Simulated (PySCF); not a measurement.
# C₄H₁₂AlAs: NMR shifts at several levels of theory

Aim: compute the NMR shifts of C₄H₁₂AlAs (`[AsH3+][AlH2-][CH]1CCC1`) at several levels, and see how far they spread and what each costs.

Programs: PySCF 2.14.0, with density-fitted response routines of our own. Each step states its level of theory. These are calculated values for one molecule in the gas phase, unless marked as measured. Atoms count from 0, in the outputs and in this text.

### Step 1. Starting geometry

18 atoms, charge 0, multiplicity 1; geometry from: GFN2-xTB.

Bonds of the start (Å): As0–Al1 2.62, Al1–C2 2.01, C2–C3 1.55, C3–C4 1.53, C4–C5 1.53, C5–C2 1.55, As0–H6 1.48, As0–H7 1.49, As0–H8 1.50, Al1–H9 1.56, Al1–H10 1.57, C2–H11 1.10, C3–H12 1.09, C3–H13 1.10, C4–H14 1.09, C4–H15 1.10, C5–H16 1.10, C5–H17 1.09.

### Step 2. Relaxing the molecule at PBE0-D3(BJ)/def2-SVP

What the job is given:

```
{"job": {"xc": "PBE0", "basis": "def2-SVP", "d3": "d3bj", "grid": 1, "kind": "geom"}, "charge": 0, "multiplicity": 1}
As     1.714362     0.459651     1.252180
Al     1.279081    -1.252645    -0.682673
C     -0.641096    -0.785711    -1.060506
C     -0.837506     0.751892    -1.161118
C     -1.550762     0.748562     0.194062
C     -1.446978    -0.777470     0.267892
H      3.117988     0.075903     1.531294
H      2.150302     1.807001     0.795003
H      1.533895     0.972056     2.649701
H      1.643318    -2.502527     0.185246
H      2.435685    -0.559087    -1.493281
H     -1.194415    -1.304759    -1.852244
H     -1.459347     1.084258    -1.991100
H      0.100747     1.327161    -1.176930
H     -2.569204     1.135463     0.172972
H     -0.996143     1.269648     0.987169
H     -0.883216    -1.149845     1.138521
H     -2.405470    -1.293235     0.232156
```

What it wrote:

```text
step   0  E = -2636.84713827  max force = 0.021640
step   1  E = -2636.85703847  max force = 0.010886
step   2  E = -2636.85818098  max force = 0.006011
step   3  E = -2636.85925347  max force = 0.003379
step   4  E = -2636.85969751  max force = 0.002651
step   5  E = -2636.86012942  max force = 0.003071
step   6  E = -2636.86029291  max force = 0.002417
step   7  E = -2636.86046791  max force = 0.001495
step   8  E = -2636.86061465  max force = 0.002136
step   9  E = -2636.86075020  max force = 0.002474
step  10  E = -2636.86086596  max force = 0.002140
step  11  E = -2636.86094333  max force = 0.001060
step  12  E = -2636.86099843  max force = 0.000955
step  13  E = -2636.86103643  max force = 0.000701
step  14  E = -2636.86105937  max force = 0.000865
step  15  E = -2636.86107639  max force = 0.000782
step  16  E = -2636.86108733  max force = 0.000416
optimisation converged
```

Run time: 4 min. Hardware: 1 thread, shared host.

Step by step:

| step | energy from step 0 (eV) | largest force component (eV/Å) |
| --- | --- | --- |
| 0 | 0.0000 | 1.1128 |
| 1 | -0.2694 | 0.5598 |
| 2 | -0.3005 | 0.3091 |
| 3 | -0.3297 | 0.1738 |
| 4 | -0.3418 | 0.1363 |
| 5 | -0.3535 | 0.1579 |
| 6 | -0.3580 | 0.1243 |
| 7 | -0.3627 | 0.0769 |
| 8 | -0.3667 | 0.1098 |
| 9 | -0.3704 | 0.1272 |
| 10 | -0.3735 | 0.1100 |
| 11 | -0.3757 | 0.0545 |
| 12 | -0.3772 | 0.0491 |
| 13 | -0.3782 | 0.0360 |
| 14 | -0.3788 | 0.0445 |
| 15 | -0.3793 | 0.0402 |
| 16 | -0.3796 | 0.0214 |

Close pairs (by a distance rule), those that changed most:

| bond | before (Å) | after (Å) | change (Å) |
| --- | --- | --- | --- |
| Al1–H9 | 1.565 | 1.606 | +0.041 |
| Al1–H10 | 1.573 | 1.605 | +0.032 |
| As0–H6 | 1.482 | 1.511 | +0.029 |
| Al1–C2 | 2.012 | 1.983 | -0.029 |
| As0–H7 | 1.488 | 1.511 | +0.023 |
| C5–H17 | 1.089 | 1.102 | +0.013 |
| C3–H12 | 1.089 | 1.102 | +0.013 |
| As0–Al1 | 2.620 | 2.633 | +0.013 |

The end geometry stands in the next job.

| at the end point | value |
| --- | --- |
| point group (found at 0.08 Å tolerance) | Cs |
| rotational constants (GHz, main isotopes) | 2.625, 1.082, 0.893 |
| dipole moment (D) | 3.49 |

### Step 3. Shielding tensors: KT2/pcSseg-1

What the job is given:

```
{"job": {"kind": "nmr", "xc": "KT2", "basis": "pcSseg-1", "pop": false}, "charge": 0, "multiplicity": 1}
As     2.113990     0.456988     0.964365
Al     1.215916    -1.279293    -0.799333
C     -0.697764    -0.767298    -0.879533
C     -1.026889     0.732757    -1.108033
C     -1.422206     0.845606     0.377033
C     -1.470092    -0.692073     0.465285
H      3.585781     0.393297     1.300926
H      2.036424     1.944991     0.714538
H      1.594190     0.463728     2.382794
H      1.635127    -2.571424     0.056548
H      2.195273    -0.807961    -1.980632
H     -1.161586    -1.442005    -1.622438
H     -1.893526     0.883181    -1.772292
H     -0.222954     1.398826    -1.467155
H     -2.347265     1.393889     0.612778
H     -0.623861     1.284353     0.999645
H     -1.017985    -1.159197     1.357569
H     -2.501803    -1.072093     0.386941
```

Level: GIAO KT2/pcSseg-1 NMR shielding, non-relativistic, gas phase.

What it wrote:

```text
coarse grid: 64072 points
cycle   1  E = -2651.5320918210  dE = -5.749e-01  |g| = 6.821e-01  |ddm| = 3.749e+00
cycle   2  E = -2651.3287410573  dE =  2.034e-01  |g| = 1.034e+00  |ddm| = 1.837e+00
cycle   3  E = -2651.6150988250  dE = -2.864e-01  |g| = 2.012e-01  |ddm| = 1.453e+00
cycle   4  E = -2651.6255787127  dE = -1.048e-02  |g| = 5.405e-02  |ddm| = 2.882e-01
cycle   5  E = -2651.6262251666  dE = -6.465e-04  |g| = 1.909e-02  |ddm| = 7.308e-02
cycle   6  E = -2651.6263150636  dE = -8.990e-05  |g| = 4.157e-03  |ddm| = 2.187e-02
cycle   7  E = -2651.6263200632  dE = -5.000e-06  |g| = 1.227e-03  |ddm| = 7.619e-03
final grid: 134264 points
cycle   8  E = -2651.6262701890  dE =  2.914e-07  |g| = 1.769e-03  |ddm| = 4.727e-03
cycle   9  E = -2651.6262689551  dE =  1.234e-06  |g| = 2.831e-03  |ddm| = 5.499e-03
cycle  10  E = -2651.6262710446  dE = -2.089e-06  |g| = 2.025e-04  |ddm| = 3.233e-03
cycle  11  E = -2651.6262710564  dE = -1.180e-08  |g| = 3.701e-05  |ddm| = 2.694e-04
cycle  12  E = -2651.6262710567  dE = -2.829e-10  |g| = 7.592e-06  |ddm| = 4.062e-05
converged SCF energy = -2651.6262710567

GIAO shielding tensors (ppm)
atom      isotropic    diamagn.    paramagn.     s11        s22        s33       span
  0 As    1792.898    2883.615   -1090.717   1767.234   1796.985   1814.475     47.241
  1 Al     423.969     797.688    -373.719    395.487    405.175    471.245     75.759
  2 C      164.252     250.305     -86.053    140.408    171.658    180.689     40.281
  3 C      153.444     248.902     -95.458    136.373    151.466    172.492     36.119
  4 C      154.752     251.237     -96.485    139.556    153.186    171.513     31.958
  5 C      153.426     248.953     -95.527    136.106    151.660    172.512     36.406
  6 H       27.555      27.790      -0.235     21.159     21.189     40.318     19.159
  7 H       27.563      29.539      -1.976     20.831     22.667     39.192     18.361
  8 H       27.565      29.552      -1.987     20.835     22.662     39.197     18.361
  9 H       26.767      28.171      -1.404     23.255     25.252     31.795      8.540
 10 H       26.769      28.161      -1.392     23.252     25.242     31.814      8.562
 11 H       29.572      30.582      -1.010     26.217     27.463     35.035      8.819
 12 H       28.429      29.942      -1.513     25.597     26.142     33.547      7.950
 13 H       29.290      31.194      -1.904     25.257     28.342     34.270      9.013
 14 H       29.049      29.788      -0.739     25.167     26.499     35.480     10.313
 15 H       29.713      33.409      -3.695     25.637     31.034     32.469      6.832
 16 H       29.272      31.119      -1.847     25.279     28.226     34.312      9.032
 17 H       28.431      29.934      -1.502     25.592     26.144     33.557      7.966
```

Wall time 34 s (1 thread, shared host).

The references, computed at this level on geometries of the same kind, shield at (ppm): 1H TMS 31.18, 13C TMS 183.2, 27Al AlH4- 497.7, 75As AsH3 1920. Their shielding less the atom's gives the shift. The references are single molecules in the gas phase. Shifts against hydride references such as AlH4− lie on their own scale. Atoms listed in one row are averaged.

| atoms | environment | σ (ppm) | δ (ppm) |
| --- | --- | --- | --- |
| C3, C5 | sp3 CH2 in a ring | 153.4 | 29.8 |
| C4 | sp3 CH2 in a ring | 154.8 | 28.5 |
| C2 | sp3 CH bonded to Al | 164.3 | 19.0 |
| H9, H10 | hydrogen on an aluminium bonded to C, As | 26.77 | 4.41 |
| H6, H7, H8 | hydrogen on an arsenic bonded to Al | 27.56 | 3.62 |
| H12, H17 | hydrogen on an sp3 CH2 in a ring | 28.43 | 2.75 |
| H14 | hydrogen on an sp3 CH2 in a ring | 29.05 | 2.13 |
| H13, H16 | hydrogen on an sp3 CH2 in a ring | 29.28 | 1.90 |
| H11 | hydrogen on an sp3 CH bonded to Al | 29.57 | 1.61 |
| H15 | hydrogen on an sp3 CH2 in a ring | 29.71 | 1.47 |
| As0 | arsenic bonded to Al, 3 H | 1793 | 127 |
| Al1 | aluminium bonded to C, As, 2 H | 424.0 | 73.8 |

### Step 4. NMR shieldings: KT3/pcSseg-1

Same as in step 3 but for these lines:

```diff
@@ -1,2 +1,2 @@
-{"job": {"kind": "nmr", "xc": "KT2", "basis": "pcSseg-1", "pop": false}, "charge": 0, "multiplicity": 1}
+{"job": {"kind": "nmr", "xc": "KT3", "basis": "pcSseg-1", "pop": false}, "charge": 0, "multiplicity": 1}
 As     2.113990     0.456988     0.964365
```

Level: GIAO KT3/pcSseg-1 NMR shielding, non-relativistic, gas phase.

What it wrote:

```text
coarse grid: 64072 points
cycle   1  E = -2650.5841137727  dE = -6.109e-01  |g| = 6.697e-01  |ddm| = 3.772e+00
cycle   2  E = -2650.3879700626  dE =  1.961e-01  |g| = 1.013e+00  |ddm| = 1.935e+00
cycle   3  E = -2650.6703685689  dE = -2.824e-01  |g| = 1.844e-01  |ddm| = 1.483e+00
cycle   4  E = -2650.6791869075  dE = -8.818e-03  |g| = 5.030e-02  |ddm| = 2.687e-01
cycle   5  E = -2650.6797776305  dE = -5.907e-04  |g| = 1.804e-02  |ddm| = 7.139e-02
cycle   6  E = -2650.6798575104  dE = -7.988e-05  |g| = 3.730e-03  |ddm| = 2.100e-02
cycle   7  E = -2650.6798617125  dE = -4.202e-06  |g| = 1.259e-03  |ddm| = 7.282e-03
final grid: 134264 points
cycle   8  E = -2650.6798073844  dE =  2.339e-07  |g| = 1.745e-03  |ddm| = 4.955e-03
cycle   9  E = -2650.6798063246  dE =  1.060e-06  |g| = 2.711e-03  |ddm| = 5.339e-03
cycle  10  E = -2650.6798081899  dE = -1.865e-06  |g| = 1.946e-04  |ddm| = 3.095e-03
cycle  11  E = -2650.6798082009  dE = -1.099e-08  |g| = 2.762e-05  |ddm| = 2.416e-04
cycle  12  E = -2650.6798082011  dE = -1.810e-10  |g| = 3.590e-06  |ddm| = 3.691e-05
converged SCF energy = -2650.6798082011

GIAO shielding tensors (ppm)
atom      isotropic    diamagn.    paramagn.     s11        s22        s33       span
  0 As    1750.012    2883.848   -1133.835   1732.251   1750.926   1766.860     34.609
  1 Al     434.251     796.852    -362.601    404.418    418.507    479.828     75.410
  2 C      163.908     250.484     -86.576    140.928    171.062    179.736     38.808
  3 C      152.793     248.181     -95.389    136.968    150.111    171.299     34.331
  4 C      154.203     250.742     -96.539    139.149    152.729    170.730     31.581
  5 C      152.780     248.220     -95.440    136.751    150.276    171.314     34.563
  6 H       27.816      28.193      -0.377     21.532     21.610     40.306     18.774
  7 H       27.805      30.070      -2.265     21.200     23.044     39.172     17.972
  8 H       27.807      30.085      -2.277     21.206     23.041     39.175     17.969
  9 H       27.211      28.497      -1.286     23.782     25.701     32.150      8.368
 10 H       27.213      28.483      -1.270     23.776     25.692     32.172      8.396
 11 H       29.844      30.783      -0.939     26.519     27.687     35.327      8.808
 12 H       28.662      29.990      -1.329     25.884     26.335     33.766      7.882
 13 H       29.489      31.411      -1.922     25.515     28.586     34.366      8.851
 14 H       29.264      29.883      -0.618     25.419     26.736     35.637     10.218
 15 H       29.923      33.636      -3.713     25.848     31.255     32.667      6.819
 16 H       29.472      31.340      -1.868     25.537     28.472     34.406      8.870
 17 H       28.664      29.979      -1.315     25.881     26.335     33.776      7.895
```

Wall time 34 s (1 thread, shared host).

In short: δ C3 29.5, C4 28.1, C2 18.4, As0 130, H9 4.11, H6 3.51 ppm (means over like atoms).

### Step 5. Nuclear shieldings: B97-D/pcSseg-1

Same as in step 4 but for these lines:

```diff
@@ -1,2 +1,2 @@
-{"job": {"kind": "nmr", "xc": "KT3", "basis": "pcSseg-1", "pop": false}, "charge": 0, "multiplicity": 1}
+{"job": {"kind": "nmr", "xc": "B97-D", "basis": "pcSseg-1", "pop": false}, "charge": 0, "multiplicity": 1}
 As     2.113990     0.456988     0.964365
```

Method: GIAO B97-D/pcSseg-1 NMR shielding, non-relativistic, gas phase.

What it wrote:

```text
coarse grid: 64072 points
cycle   1  E = -2638.5317958059  dE = -6.362e-01  |g| = 8.115e-01  |ddm| = 3.810e+00
cycle   2  E = -2638.3235809905  dE =  2.082e-01  |g| = 1.110e+00  |ddm| = 1.852e+00
cycle   3  E = -2638.6160852196  dE = -2.925e-01  |g| = 2.697e-01  |ddm| = 1.530e+00
cycle   4  E = -2638.6350963920  dE = -1.901e-02  |g| = 6.319e-02  |ddm| = 3.375e-01
cycle   5  E = -2638.6357095972  dE = -6.132e-04  |g| = 2.162e-02  |ddm| = 7.621e-02
cycle   6  E = -2638.6358173794  dE = -1.078e-04  |g| = 4.587e-03  |ddm| = 2.550e-02
cycle   7  E = -2638.6358223823  dE = -5.003e-06  |g| = 1.689e-03  |ddm| = 7.260e-03
final grid: 134264 points
cycle   8  E = -2638.6356771032  dE =  6.245e-07  |g| = 2.553e-03  |ddm| = 6.075e-03
cycle   9  E = -2638.6356745610  dE =  2.542e-06  |g| = 4.161e-03  |ddm| = 7.250e-03
cycle  10  E = -2638.6356787114  dE = -4.150e-06  |g| = 2.408e-04  |ddm| = 4.273e-03
cycle  11  E = -2638.6356787271  dE = -1.576e-08  |g| = 4.293e-05  |ddm| = 3.040e-04
cycle  12  E = -2638.6356787275  dE = -3.743e-10  |g| = 6.322e-06  |ddm| = 4.735e-05
converged SCF energy = -2638.6356787275

GIAO shielding tensors (ppm)
atom      isotropic    diamagn.    paramagn.     s11        s22        s33       span
  0 As    1702.402    2881.612   -1179.210   1679.108   1705.822   1722.278     43.170
  1 Al     422.982     795.313    -372.331    392.667    405.309    470.969     78.303
  2 C      162.690     250.227     -87.537    141.100    169.323    177.647     36.547
  3 C      150.736     247.860     -97.124    136.526    147.731    167.952     31.426
  4 C      151.920     250.503     -98.583    138.683    149.900    167.178     28.494
  5 C      150.728     247.901     -97.172    136.339    147.867    167.978     31.639
  6 H       27.782      28.003      -0.221     21.486     21.575     40.285     18.800
  7 H       27.781      29.875      -2.094     21.161     23.064     39.118     17.957
  8 H       27.782      29.889      -2.107     21.166     23.059     39.121     17.955
  9 H       27.248      28.676      -1.428     23.831     25.734     32.179      8.348
 10 H       27.249      28.662      -1.413     23.823     25.724     32.200      8.377
 11 H       30.045      30.522      -0.477     26.751     27.851     35.535      8.784
 12 H       28.816      29.866      -1.050     26.008     26.460     33.978      7.970
 13 H       29.607      31.390      -1.783     25.635     28.777     34.409      8.773
 14 H       29.376      29.783      -0.408     25.530     26.883     35.713     10.183
 15 H       30.032      33.687      -3.655     25.895     31.301     32.899      7.004
 16 H       29.590      31.318      -1.728     25.658     28.662     34.450      8.792
 17 H       28.818      29.853      -1.035     26.006     26.459     33.987      7.981
```

Run time: 34 s. Hardware: 1 thread, shared host.

This run: δ C3 28.4, C4 27.2, C2 16.5, As0 131, H9 4.16, H6 3.63 ppm (means over like atoms).

(Continued in part 2 of 2.)
